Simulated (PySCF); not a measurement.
# B₂H₇PSi: core binding energies at several levels of theory, part 2 of 3

PySCF 2.14.0. Atoms count from 0. Earlier steps stand in the parts before.

## (6) Core holes by ΔSCF: PBE, X2C

Job settings and geometry (Å):

```
{"job": {"kind": "xps", "xc": "PBE"}, "charge": 0, "multiplicity": 1}
B      0.008778     2.017330     0.201551
P      0.412193     0.227637     0.055820
B      2.155310    -0.361905     0.073069
Si    -1.259281    -1.260546     0.067393
H     -1.141428     2.376335     0.246162
H      0.928714     2.794845     0.237167
H      3.021081     0.475870     0.109878
H      2.397662    -1.541746     0.035468
H     -2.453550    -0.606701    -0.540832
H     -1.582007    -1.695769     1.458345
H     -0.843115    -2.444449    -0.737714
```

Method: delta-SCF UKS PBE, pcX-2 on the ionised atom, pcseg-1 elsewhere, spin-free X2C.

Standard output:

```text
ground state, core basis on atom 0 (B), 130 functions
  cycle   1  E = -685.57013768  |g| = 2.56e-01
  cycle   2  E = -685.55192285  |g| = 3.33e-01
  cycle   3  E = -685.59600380  |g| = 5.73e-02
  cycle   4  E = -685.59707815  |g| = 2.81e-02
  cycle   5  E = -685.59737156  |g| = 9.56e-03
  cycle   6  E = -685.59740551  |g| = 3.15e-03
  cycle   7  E = -685.59740849  |g| = 7.75e-04
  cycle   8  E = -685.59741008  |g| = 8.92e-05
  E(ground) = -685.59701599 Eh
hole in B 1s of atom 0
  cycle   1  E = -677.99029197  |g| = 1.17e+00
  cycle   2  E = -675.91897344  |g| = 2.08e+00
  cycle   3  E = -678.28111915  |g| = 4.31e-01
  cycle   4  E = -678.20600827  |g| = 5.52e-01
  cycle   5  E = -678.42822394  |g| = 1.44e-01
  cycle   6  E = -678.44433423  |g| = 5.09e-02
  cycle   7  E = -678.44600428  |g| = 2.28e-02
  cycle   8  E = -678.44652001  |g| = 1.21e-02
  cycle   9  E = -678.44677310  |g| = 5.09e-03
  cycle  10  E = -678.44685371  |g| = 1.51e-03
  cycle  11  E = -678.44685600  |g| = 1.04e-03
  cycle  12  E = -678.44685638  |g| = 2.66e-04
  E(ion) = -678.44647901 Eh   <S^2> = 0.9650   hole on atom = 1.000   binding energy = 194.576 eV
ground state, core basis on atom 1 (P), 141 functions
  cycle   1  E = -685.69918824  |g| = 3.08e-01
  cycle   2  E = -685.69921105  |g| = 3.75e-02
  cycle   3  E = -685.69904788  |g| = 3.64e-02
  cycle   4  E = -685.69932448  |g| = 1.02e-02
  cycle   5  E = -685.69936076  |g| = 1.76e-03
  cycle   6  E = -685.69936285  |g| = 2.92e-04
  E(ground) = -685.69947014 Eh
hole in P 1s of atom 1
  cycle   1  E = -605.67391350  |g| = 4.80e+00
  cycle   2  E = -605.37353446  |g| = 2.52e+00
  cycle   3  E = -605.69618548  |g| = 1.27e+00
  cycle   4  E = -606.70420547  |g| = 4.69e-01
  cycle   5  E = -606.83848934  |g| = 1.12e-01
  cycle   6  E = -606.84436621  |g| = 5.72e-02
  cycle   7  E = -606.84654777  |g| = 3.46e-03
  cycle   8  E = -606.84655386  |g| = 1.39e-03
  cycle   9  E = -606.84655502  |g| = 3.15e-04
  E(ion) = -606.84666162 Eh   <S^2> = 0.7514   hole on atom = 1.000   binding energy = 2145.694 eV
hole in P 2p of atom 1
  cycle   1  E = -680.31787762  |g| = 1.39e+00
  cycle   2  E = -679.82210632  |g| = 1.51e+00
  cycle   3  E = -680.63275134  |g| = 3.44e-01
  cycle   4  E = -680.70665642  |g| = 1.38e-01
  cycle   5  E = -680.71769510  |g| = 4.68e-02
  cycle   6  E = -680.71923811  |g| = 2.54e-03
  cycle   7  E = -680.71924214  |g| = 1.05e-03
  cycle   8  E = -680.71924229  |g| = 2.34e-04
  E(ion) = -680.71930417 Eh   <S^2> = 0.7514   hole on atom = 1.001   binding energy = 135.517 eV
  2p3/2 = 135.256 eV   2p1/2 = 136.143 eV
ground state, core basis on atom 3 (Si), 141 functions
  cycle   1  E = -685.66843252  |g| = 2.66e-01
  cycle   2  E = -685.66840678  |g| = 3.98e-02
  cycle   3  E = -685.66822311  |g| = 3.81e-02
  cycle   4  E = -685.66856993  |g| = 1.08e-02
  cycle   5  E = -685.66861426  |g| = 1.73e-03
  cycle   6  E = -685.66861520  |g| = 4.99e-04
  E(ground) = -685.66884308 Eh
hole in Si 1s of atom 3
  cycle   1  E = -616.82194240  |g| = 4.42e+00
  cycle   2  E = -616.02032567  |g| = 2.58e+00
  cycle   3  E = -614.51351959  |g| = 1.53e+00
  cycle   4  E = -613.14115433  |g| = 2.22e+00
  cycle   5  E = -617.44898246  |g| = 7.31e-01
  cycle   6  E = -617.78617322  |g| = 3.81e-01
  cycle   7  E = -617.90012307  |g| = 1.48e-01
  cycle   8  E = -617.91809255  |g| = 4.06e-02
  cycle   9  E = -617.91880221  |g| = 2.61e-02
  cycle  10  E = -617.91933554  |g| = 7.80e-03
  cycle  11  E = -617.91938439  |g| = 2.21e-03
  cycle  12  E = -617.91938806  |g| = 6.81e-04
  cycle  13  E = -617.91938905  |g| = 2.72e-04
  E(ion) = -617.91961626 Eh   <S^2> = 0.7515   hole on atom = 1.000   binding energy = 1843.550 eV
hole in Si 2p of atom 3
  cycle   1  E = -681.40752985  |g| = 1.23e+00
  cycle   2  E = -680.70599930  |g| = 1.48e+00
  cycle   3  E = -681.59919693  |g| = 4.10e-01
  cycle   4  E = -681.72730713  |g| = 1.67e-01
  cycle   5  E = -681.74622252  |g| = 5.84e-02
  cycle   6  E = -681.74833391  |g| = 1.55e-02
  cycle   7  E = -681.74851438  |g| = 3.15e-03
  cycle   8  E = -681.74852348  |g| = 4.42e-04
  E(ion) = -681.74871646 Eh   <S^2> = 0.7522   hole on atom = 1.002   binding energy = 106.672 eV
  2p3/2 = 106.430 eV   2p1/2 = 107.055 eV
```

Wall time 26 s (1 thread of Arm Neoverse N1, shared host); peak memory 0.53 GiB.

Binding energies by hole, beside the orbital energy of the ground state; the difference holds orbital relaxation and, for a density functional, its self-interaction error:

| hole | stands for | environment | ΔSCF (eV; 2p as the shell's mean) | −ε (eV) | ⟨S²⟩ |
| --- | --- | --- | --- | --- | --- |
| B1s on B0 | B0, B2 | boron bonded to P, 2 H | 194.58 (doubtful) | 177.6 | 0.965 |
| P1s on P1 | P1 | phosphorus bonded to 2 B, Si | 2145.69 | 2081.4 | 0.751 |
| P2p on P1 | P1 | phosphorus bonded to 2 B, Si | 135.55 | 123.0 | 0.751 |
| Si1s on Si3 | Si3 | silicon bonded to P, 3 H | 1843.55 | 1784.1 | 0.752 |
| Si2p on Si3 | Si3 | silicon bonded to P, 3 H | 106.64 | 94.7 | 0.752 |

Each hole run stands for the others of its class of like atoms.

Doubtful: the ion did not converge, its hole moved, or its ⟨S²⟩ is well above 0.75.

With the spin-orbit splitting: P1 2p3/2 135.26, 2p1/2 136.14 eV; Si3 2p3/2 106.43, 2p1/2 107.05 eV. The table gives each 2p level as the mean over the whole 2p shell (two parts 2p3/2, one part 2p1/2), which differs a little from the single hole in the log.

## (7) Core holes by ΔSCF: HF, X2C

Same as in step 6 but for these lines:

```diff
@@ -1,2 +1,2 @@
-{"job": {"kind": "xps", "xc": "PBE"}, "charge": 0, "multiplicity": 1}
+{"job": {"kind": "xps", "xc": "HF"}, "charge": 0, "multiplicity": 1}
 B      0.008778     2.017330     0.201551
```

With the program's defaults for keys left out, this is: delta-SCF UKS HF, pcX-2 on the ionised atom, pcseg-1 elsewhere, spin-free X2C.

Standard output:

```text
ground state, core basis on atom 0 (B), 130 functions
  cycle   1  E = -684.28982621  |g| = 3.26e-01
  cycle   2  E = -684.34469648  |g| = 8.85e-02
  cycle   3  E = -684.34958033  |g| = 2.03e-02
  cycle   4  E = -684.34988429  |g| = 4.19e-03
  cycle   5  E = -684.34990090  |g| = 1.59e-03
  cycle   6  E = -684.34990339  |g| = 5.18e-04
  cycle   7  E = -684.34990369  |g| = 1.16e-04
  E(ground) = -684.34990369 Eh
hole in B 1s of atom 0
  cycle   1  E = -676.72474760  |g| = 1.14e+00
  cycle   2  E = -676.85900374  |g| = 7.59e-01
  cycle   3  E = -677.13559014  |g| = 1.90e-01
  cycle   4  E = -677.15825398  |g| = 3.35e-02
  cycle   5  E = -677.16046593  |g| = 2.42e-02
  cycle   6  E = -677.16289779  |g| = 2.55e-02
  cycle   7  E = -677.16074045  |g| = 2.31e-02
  cycle   8  E = -677.15554591  |g| = 1.53e-02
  cycle   9  E = -677.15545273  |g| = 6.37e-03
  cycle  10  E = -677.15547900  |g| = 2.23e-03
  cycle  11  E = -677.15548856  |g| = 1.62e-03
  cycle  12  E = -677.15549109  |g| = 3.95e-04
  E(ion) = -677.15549109 Eh   <S^2> = 0.8234   hole on atom = 1.000   binding energy = 195.770 eV
ground state, core basis on atom 1 (P), 141 functions
  cycle   1  E = -684.45352070  |g| = 8.31e-02
  cycle   2  E = -684.45368203  |g| = 6.19e-03
  cycle   3  E = -684.45368867  |g| = 1.56e-03
  cycle   4  E = -684.45368950  |g| = 5.33e-04
  cycle   5  E = -684.45368969  |g| = 1.69e-04
  E(ground) = -684.45368969 Eh
hole in P 1s of atom 1
  cycle   1  E = -604.31404405  |g| = 4.68e+00
  cycle   2  E = -605.29928557  |g| = 1.11e+00
  cycle   3  E = -605.44805654  |g| = 1.25e-01
  cycle   4  E = -605.45338182  |g| = 2.31e-02
  cycle   5  E = -605.45365123  |g| = 4.34e-03
  cycle   6  E = -605.45368109  |g| = 1.82e-03
  cycle   7  E = -605.45368744  |g| = 8.49e-04
  cycle   8  E = -605.45368916  |g| = 3.07e-04
  E(ion) = -605.45368916 Eh   <S^2> = 0.7542   hole on atom = 1.000   binding energy = 2149.700 eV
hole in P 2p of atom 1
  cycle   1  E = -679.08984278  |g| = 1.35e+00
  cycle   2  E = -679.42009743  |g| = 5.14e-01
  cycle   3  E = -679.48292511  |g| = 3.05e-02
  cycle   4  E = -679.48370960  |g| = 1.14e-02
  cycle   5  E = -679.48385876  |g| = 4.79e-03
  cycle   6  E = -679.48390980  |g| = 2.19e-03
  cycle   7  E = -679.48392694  |g| = 2.23e-03
  cycle   8  E = -679.48391784  |g| = 7.71e-04
  cycle   9  E = -679.48391778  |g| = 2.16e-04
  E(ion) = -679.48391778 Eh   <S^2> = 0.7637   hole on atom = 1.002   binding energy = 135.234 eV
  2p3/2 = 134.937 eV   2p1/2 = 135.788 eV
ground state, core basis on atom 3 (Si), 141 functions
  cycle   1  E = -684.42391884  |g| = 7.18e-02
  cycle   2  E = -684.42408210  |g| = 6.32e-03
  cycle   3  E = -684.42409145  |g| = 1.54e-03
  cycle   4  E = -684.42409256  |g| = 5.54e-04
  cycle   5  E = -684.42409278  |g| = 1.15e-04
  E(ground) = -684.42409278 Eh
hole in Si 1s of atom 3
  cycle   1  E = -615.46117418  |g| = 4.32e+00
  cycle   2  E = -616.40615554  |g| = 1.02e+00
  cycle   3  E = -616.51775836  |g| = 9.41e-02
  cycle   4  E = -616.52105484  |g| = 2.04e-02
  cycle   5  E = -616.52134616  |g| = 5.43e-03
  cycle   6  E = -616.52140004  |g| = 2.51e-03
  cycle   7  E = -616.52141767  |g| = 1.22e-03
  cycle   8  E = -616.52142258  |g| = 5.54e-04
  cycle   9  E = -616.52142358  |g| = 1.88e-04
  E(ion) = -616.52142358 Eh   <S^2> = 0.7554   hole on atom = 1.000   binding energy = 1847.726 eV
hole in Si 2p of atom 3
  cycle   1  E = -680.17346455  |g| = 1.20e+00
  cycle   2  E = -680.46369950  |g| = 4.11e-01
  cycle   3  E = -680.50084600  |g| = 3.41e-02
  cycle   4  E = -680.50170835  |g| = 1.33e-02
  cycle   5  E = -680.50191690  |g| = 6.20e-03
  cycle   6  E = -680.50201698  |g| = 2.83e-03
  cycle   7  E = -680.50204352  |g| = 1.10e-03
  cycle   8  E = -680.50204743  |g| = 3.91e-04
  E(ion) = -680.50204743 Eh   <S^2> = 0.7640   hole on atom = 1.002   binding energy = 106.724 eV
  2p3/2 = 106.517 eV   2p1/2 = 107.111 eV
```

Wall time 27 s (1 thread of Arm Neoverse N1, shared host); peak memory 0.53 GiB.

The holes in one table. −ε is the ground-state orbital energy:

```csv
hole,stands for,environment,ΔSCF (eV; 2p as the shell's mean),−ε (eV),⟨S²⟩
B1s on B0,"B0, B2","boron bonded to P, 2 H",195.77,207.5,0.823
P1s on P1,P1,"phosphorus bonded to 2 B, Si",2149.70,2180.7,0.754
P2p on P1,P1,"phosphorus bonded to 2 B, Si",135.22,145.9,0.764
Si1s on Si3,Si3,"silicon bonded to P, 3 H",1847.73,1876.6,0.755
Si2p on Si3,Si3,"silicon bonded to P, 3 H",106.72,115.7,0.764
```

Each hole run stands for the others of its class of like atoms.

With the spin-orbit splitting: P1 2p3/2 134.94, 2p1/2 135.79 eV; Si3 2p3/2 106.52, 2p1/2 107.11 eV. The table gives each 2p level as the mean over the whole 2p shell (two parts 2p3/2, one part 2p1/2), which differs a little from the single hole in the log.

## (8) Core holes by ΔSCF: SCAN, X2C

Same as in step 7 but for these lines:

```diff
@@ -1,2 +1,2 @@
-{"job": {"kind": "xps", "xc": "HF"}, "charge": 0, "multiplicity": 1}
+{"job": {"kind": "xps", "basis": "pcX-1"}, "charge": 0, "multiplicity": 1}
 B      0.008778     2.017330     0.201551
```

With the program's defaults for keys left out, this is: delta-SCF UKS SCAN, pcX-1 on the ionised atom, pcseg-1 elsewhere, spin-free X2C.

Standard output:

```text
ground state, core basis on atom 0 (B), 109 functions
  cycle   1  E = -685.94949154  |g| = 2.11e-01
  cycle   2  E = -685.94781111  |g| = 2.26e-01
  cycle   3  E = -685.96820935  |g| = 3.75e-02
  cycle   4  E = -685.96858304  |g| = 2.23e-02
  cycle   5  E = -685.96877986  |g| = 6.02e-03
  cycle   6  E = -685.96879312  |g| = 2.00e-03
  cycle   7  E = -685.96879268  |g| = 5.91e-04
  cycle   8  E = -685.96879369  |g| = 1.04e-04
  E(ground) = -686.02367121 Eh
hole in B 1s of atom 0
  cycle   1  E = -678.34525984  |g| = 1.15e+00
  cycle   2  E = -676.75156710  |g| = 1.85e+00
  cycle   3  E = -678.60959014  |g| = 4.42e-01
  cycle   4  E = -678.59561114  |g| = 4.93e-01
  cycle   5  E = -678.77855483  |g| = 1.06e-01
  cycle   6  E = -678.78837811  |g| = 4.60e-02
  cycle   7  E = -678.79148248  |g| = 3.30e-02
  cycle   8  E = -678.79333515  |g| = 2.72e-02
  cycle   9  E = -678.79456191  |g| = 1.46e-02
  cycle  10  E = -678.79475945  |g| = 4.40e-03
  cycle  11  E = -678.79477615  |g| = 1.59e-03
  cycle  12  E = -678.79477761  |g| = 3.95e-04
  E(ion) = -678.84953748 Eh   <S^2> = 1.1824   hole on atom = 1.000   binding energy = 195.218 eV
ground state, core basis on atom 1 (P), 121 functions
  cycle   1  E = -686.08532669  |g| = 2.12e-01
  cycle   2  E = -686.08499598  |g| = 4.72e-02
  cycle   3  E = -686.08439611  |g| = 6.60e-02
  cycle   4  E = -686.08576685  |g| = 4.40e-03
  cycle   5  E = -686.08576897  |g| = 3.13e-03
  cycle   6  E = -686.08577385  |g| = 6.06e-04
  cycle   7  E = -686.08577574  |g| = 1.11e-04
  E(ground) = -686.10966155 Eh
hole in P 1s of atom 1
  cycle   1  E = -605.93245930  |g| = 4.72e+00
  cycle   2  E = -606.11283478  |g| = 2.15e+00
  cycle   3  E = -606.50665948  |g| = 9.52e-01
  cycle   4  E = -607.04093914  |g| = 3.07e-01
  cycle   5  E = -607.09827335  |g| = 5.80e-02
  cycle   6  E = -607.09984752  |g| = 2.82e-02
  cycle   7  E = -607.10036808  |g| = 4.14e-03
  cycle   8  E = -607.10037985  |g| = 8.84e-04
  cycle   9  E = -607.10038142  |g| = 2.25e-04
  E(ion) = -607.12365361 Eh   <S^2> = 0.7517   hole on atom = 1.000   binding energy = 2149.319 eV
hole in P 2p of atom 1
  cycle   1  E = -680.66075383  |g| = 1.39e+00
  cycle   2  E = -680.48072517  |g| = 1.25e+00
  cycle   3  E = -681.01566834  |g| = 2.68e-01
  cycle   4  E = -681.06083924  |g| = 8.62e-02
  cycle   5  E = -681.06537108  |g| = 2.53e-02
  cycle   6  E = -681.06578140  |g| = 8.84e-03
  cycle   7  E = -681.06583803  |g| = 1.11e-03
  cycle   8  E = -681.06583926  |g| = 6.29e-04
  cycle   9  E = -681.06583905  |g| = 3.10e-04
  E(ion) = -681.09895870 Eh   <S^2> = 0.7537   hole on atom = 1.002   binding energy = 136.348 eV
  2p3/2 = 136.020 eV   2p1/2 = 136.902 eV
ground state, core basis on atom 3 (Si), 121 functions
  cycle   1  E = -686.06543749  |g| = 1.86e-01
  cycle   2  E = -686.06460359  |g| = 7.23e-02
  cycle   3  E = -686.06461016  |g| = 6.83e-02
  cycle   4  E = -686.06633201  |g| = 6.09e-03
  cycle   5  E = -686.06634057  |g| = 2.37e-03
  cycle   6  E = -686.06634338  |g| = 1.05e-04
  E(ground) = -686.07812073 Eh
hole in Si 1s of atom 3
  cycle   1  E = -617.11880707  |g| = 4.35e+00
  cycle   2  E = -617.05793267  |g| = 2.15e+00
  cycle   3  E = -617.63906270  |g| = 8.31e-01
  cycle   4  E = -618.10168107  |g| = 3.24e-01
  cycle   5  E = -618.17999083  |g| = 8.86e-02
  cycle   6  E = -618.18452897  |g| = 3.55e-02
  cycle   7  E = -618.18532284  |g| = 1.14e-02
  cycle   8  E = -618.18542162  |g| = 1.94e-03
  cycle   9  E = -618.18542475  |g| = 4.04e-04
  E(ion) = -618.20568886 Eh   <S^2> = 0.7525   hole on atom = 1.000   binding energy = 1846.903 eV
hole in Si 2p of atom 3
  cycle   1  E = -681.77437271  |g| = 1.23e+00
  cycle   2  E = -681.49631899  |g| = 1.16e+00
  cycle   3  E = -682.01931677  |g| = 3.15e-01
  cycle   4  E = -682.09787118  |g| = 1.01e-01
  cycle   5  E = -682.10505419  |g| = 3.11e-02
  cycle   6  E = -682.10565803  |g| = 9.08e-03
  cycle   7  E = -682.10571579  |g| = 2.49e-03
  cycle   8  E = -682.10572114  |g| = 3.86e-04
  E(ion) = -682.12927011 Eh   <S^2> = 0.7527   hole on atom = 1.002   binding energy = 107.454 eV
  2p3/2 = 107.222 eV   2p1/2 = 107.843 eV
```

Run time: 30 s. Hardware: 1 thread of Arm Neoverse N1, shared host; peak memory 0.53 GiB.

The holes in one table. −ε is the ground-state orbital energy:

```csv
hole,stands for,environment,ΔSCF (eV; 2p as the shell's mean),−ε (eV),⟨S²⟩
B1s on B0,"B0, B2","boron bonded to P, 2 H",195.22 (doubtful),180.5,1.182
P1s on P1,P1,"phosphorus bonded to 2 B, Si",2149.32,2092.6,0.752
P2p on P1,P1,"phosphorus bonded to 2 B, Si",136.31,125.7,0.754
Si1s on Si3,Si3,"silicon bonded to P, 3 H",1846.90,1794.0,0.752
Si2p on Si3,Si3,"silicon bonded to P, 3 H",107.43,96.8,0.753
```

Each hole run stands for the others of its class of like atoms.

Doubtful: the ion did not converge, its hole moved, or its ⟨S²⟩ is well above 0.75.

With the spin-orbit splitting: P1 2p3/2 136.02, 2p1/2 136.90 eV; Si3 2p3/2 107.22, 2p1/2 107.84 eV. The table gives each 2p level as the mean over the whole 2p shell (two parts 2p3/2, one part 2p1/2), which differs a little from the single hole in the log.

## (9) Core holes by ΔSCF: SCAN, X2C

Same as in step 8 but for these lines:

```diff
@@ -1,2 +1,2 @@
-{"job": {"kind": "xps", "basis": "pcX-1"}, "charge": 0, "multiplicity": 1}
+{"job": {"kind": "xps", "basis": "def2-TZVP"}, "charge": 0, "multiplicity": 1}
 B      0.008778     2.017330     0.201551
```

Method: delta-SCF UKS SCAN, def2-TZVP on the ionised atom, pcseg-1 elsewhere, spin-free X2C.

Standard output:

```text
ground state, core basis on atom 0 (B), 116 functions
  cycle   1  E = -685.96017902  |g| = 2.19e-01
  cycle   2  E = -685.95653768  |g| = 2.42e-01
  cycle   3  E = -685.97969983  |g| = 4.48e-02
  cycle   4  E = -685.98017670  |g| = 2.96e-02
  cycle   5  E = -685.98053392  |g| = 6.25e-03
  cycle   6  E = -685.98054595  |g| = 2.20e-03
  cycle   7  E = -685.98054949  |g| = 6.06e-04
  cycle   8  E = -685.98054910  |g| = 9.74e-05
  E(ground) = -686.03530184 Eh
hole in B 1s of atom 0
  cycle   1  E = -678.35372966  |g| = 1.13e+00
  cycle   2  E = -676.80866274  |g| = 1.69e+00
  cycle   3  E = -678.53863496  |g| = 5.14e-01
  cycle   4  E = -678.64186358  |g| = 4.21e-01
  cycle   5  E = -678.77345578  |g| = 1.14e-01
  cycle   6  E = -678.78478055  |g| = 4.67e-02
  cycle   7  E = -678.78773989  |g| = 3.03e-02
  cycle   8  E = -678.78954488  |g| = 2.70e-02
  cycle   9  E = -678.79121042  |g| = 1.70e-02
  cycle  10  E = -678.79149721  |g| = 5.84e-03
  cycle  11  E = -678.79152051  |g| = 1.98e-03
  cycle  12  E = -678.79152655  |g| = 6.72e-04
  cycle  13  E = -678.79152635  |g| = 1.92e-04
  E(ion) = -678.84658503 Eh   <S^2> = 1.1758   hole on atom = 1.000   binding energy = 195.615 eV
ground state, core basis on atom 1 (P), 118 functions
  cycle   1  E = -686.00574693  |g| = 2.92e-02
  cycle   2  E = -686.00524025  |g| = 4.65e-02
  cycle   3  E = -686.00602850  |g| = 7.96e-03
  cycle   4  E = -686.00604644  |g| = 4.78e-03
  cycle   5  E = -686.00605549  |g| = 5.42e-04
  cycle   6  E = -686.00605605  |g| = 2.89e-04
  E(ground) = -686.03151981 Eh
hole in P 1s of atom 1
  cycle   1  E = -605.83272872  |g| = 3.20e+00
  cycle   2  E = -605.85943894  |g| = 1.80e+00
  cycle   3  E = -606.38122541  |g| = 8.30e-01
  cycle   4  E = -606.84971468  |g| = 1.93e-01
  cycle   5  E = -606.87168861  |g| = 6.32e-02
  cycle   6  E = -606.87456360  |g| = 1.39e-02
  cycle   7  E = -606.87468215  |g| = 2.47e-03
  cycle   8  E = -606.87468666  |g| = 1.00e-03
  cycle   9  E = -606.87468707  |g| = 1.55e-04
  E(ion) = -606.89929739 Eh   <S^2> = 0.7516   hole on atom = 1.000   binding energy = 2153.297 eV
hole in P 2p of atom 1
  cycle   1  E = -680.57806311  |g| = 1.34e+00
  cycle   2  E = -680.31242323  |g| = 1.22e+00
  cycle   3  E = -680.90463608  |g| = 3.15e-01
  cycle   4  E = -680.97345096  |g| = 8.41e-02
  cycle   5  E = -680.97764830  |g| = 3.44e-02
  cycle   6  E = -680.97847857  |g| = 5.37e-03
  cycle   7  E = -680.97850220  |g| = 1.33e-03
  cycle   8  E = -680.97850416  |g| = 7.83e-04
  cycle   9  E = -680.97850366  |g| = 3.40e-04
  E(ion) = -681.01445450 Eh   <S^2> = 0.7538   hole on atom = 1.002   binding energy = 136.521 eV
  2p3/2 = 136.203 eV   2p1/2 = 137.071 eV
ground state, core basis on atom 3 (Si), 118 functions
  cycle   1  E = -686.01110242  |g| = 5.44e-02
  cycle   2  E = -686.01045212  |g| = 6.00e-02
  cycle   3  E = -686.01158872  |g| = 1.38e-02
  cycle   4  E = -686.01165958  |g| = 9.07e-04
  cycle   5  E = -686.01165829  |g| = 5.64e-04
  cycle   6  E = -686.01166069  |g| = 9.18e-05
  E(ground) = -686.02443875 Eh
hole in Si 1s of atom 3
  cycle   1  E = -617.04419534  |g| = 2.95e+00
  cycle   2  E = -616.75854371  |g| = 1.83e+00
  cycle   3  E = -617.46389974  |g| = 7.66e-01
  cycle   4  E = -617.95245322  |g| = 2.19e-01
  cycle   5  E = -617.98615606  |g| = 8.10e-02
  cycle   6  E = -617.99038836  |g| = 2.35e-02
  cycle   7  E = -617.99073821  |g| = 8.58e-03
  cycle   8  E = -617.99079732  |g| = 9.69e-04
  cycle   9  E = -617.99079753  |g| = 4.41e-04
  E(ion) = -618.01175270 Eh   <S^2> = 0.7523   hole on atom = 1.000   binding energy = 1850.719 eV
hole in Si 2p of atom 3
  cycle   1  E = -681.71811797  |g| = 1.18e+00
  cycle   2  E = -681.32186222  |g| = 1.16e+00
  cycle   3  E = -681.92359090  |g| = 3.69e-01
  cycle   4  E = -682.03725972  |g| = 1.01e-01
  cycle   5  E = -682.04436467  |g| = 3.51e-02
  cycle   6  E = -682.04512516  |g| = 1.02e-02
  cycle   7  E = -682.04520144  |g| = 2.05e-03
  cycle   8  E = -682.04520494  |g| = 3.69e-04
  E(ion) = -682.07072161 Eh   <S^2> = 0.7525   hole on atom = 1.003   binding energy = 107.586 eV
  2p3/2 = 107.361 eV   2p1/2 = 107.972 eV
```

Wall time 34 s (1 thread of Arm Neoverse N1, shared host); peak memory 0.53 GiB.

The holes in one table. −ε is the ground-state orbital energy:

```csv
hole,stands for,environment,ΔSCF (eV; 2p as the shell's mean),−ε (eV),⟨S²⟩
B1s on B0,"B0, B2","boron bonded to P, 2 H",195.61 (doubtful),180.6,1.176
P1s on P1,P1,"phosphorus bonded to 2 B, Si",2153.30,2093.7,0.752
P2p on P1,P1,"phosphorus bonded to 2 B, Si",136.49,125.8,0.754
Si1s on Si3,Si3,"silicon bonded to P, 3 H",1850.72,1794.9,0.752
Si2p on Si3,Si3,"silicon bonded to P, 3 H",107.57,96.9,0.753
```

Each hole run stands for the others of its class of like atoms.

Doubtful: the ion did not converge, its hole moved, or its ⟨S²⟩ is well above 0.75.

With the spin-orbit splitting: P1 2p3/2 136.20, 2p1/2 137.07 eV; Si3 2p3/2 107.36, 2p1/2 107.97 eV. The table gives each 2p level as the mean over the whole 2p shell (two parts 2p3/2, one part 2p1/2), which differs a little from the single hole in the log.

[end of part 2 of 3]
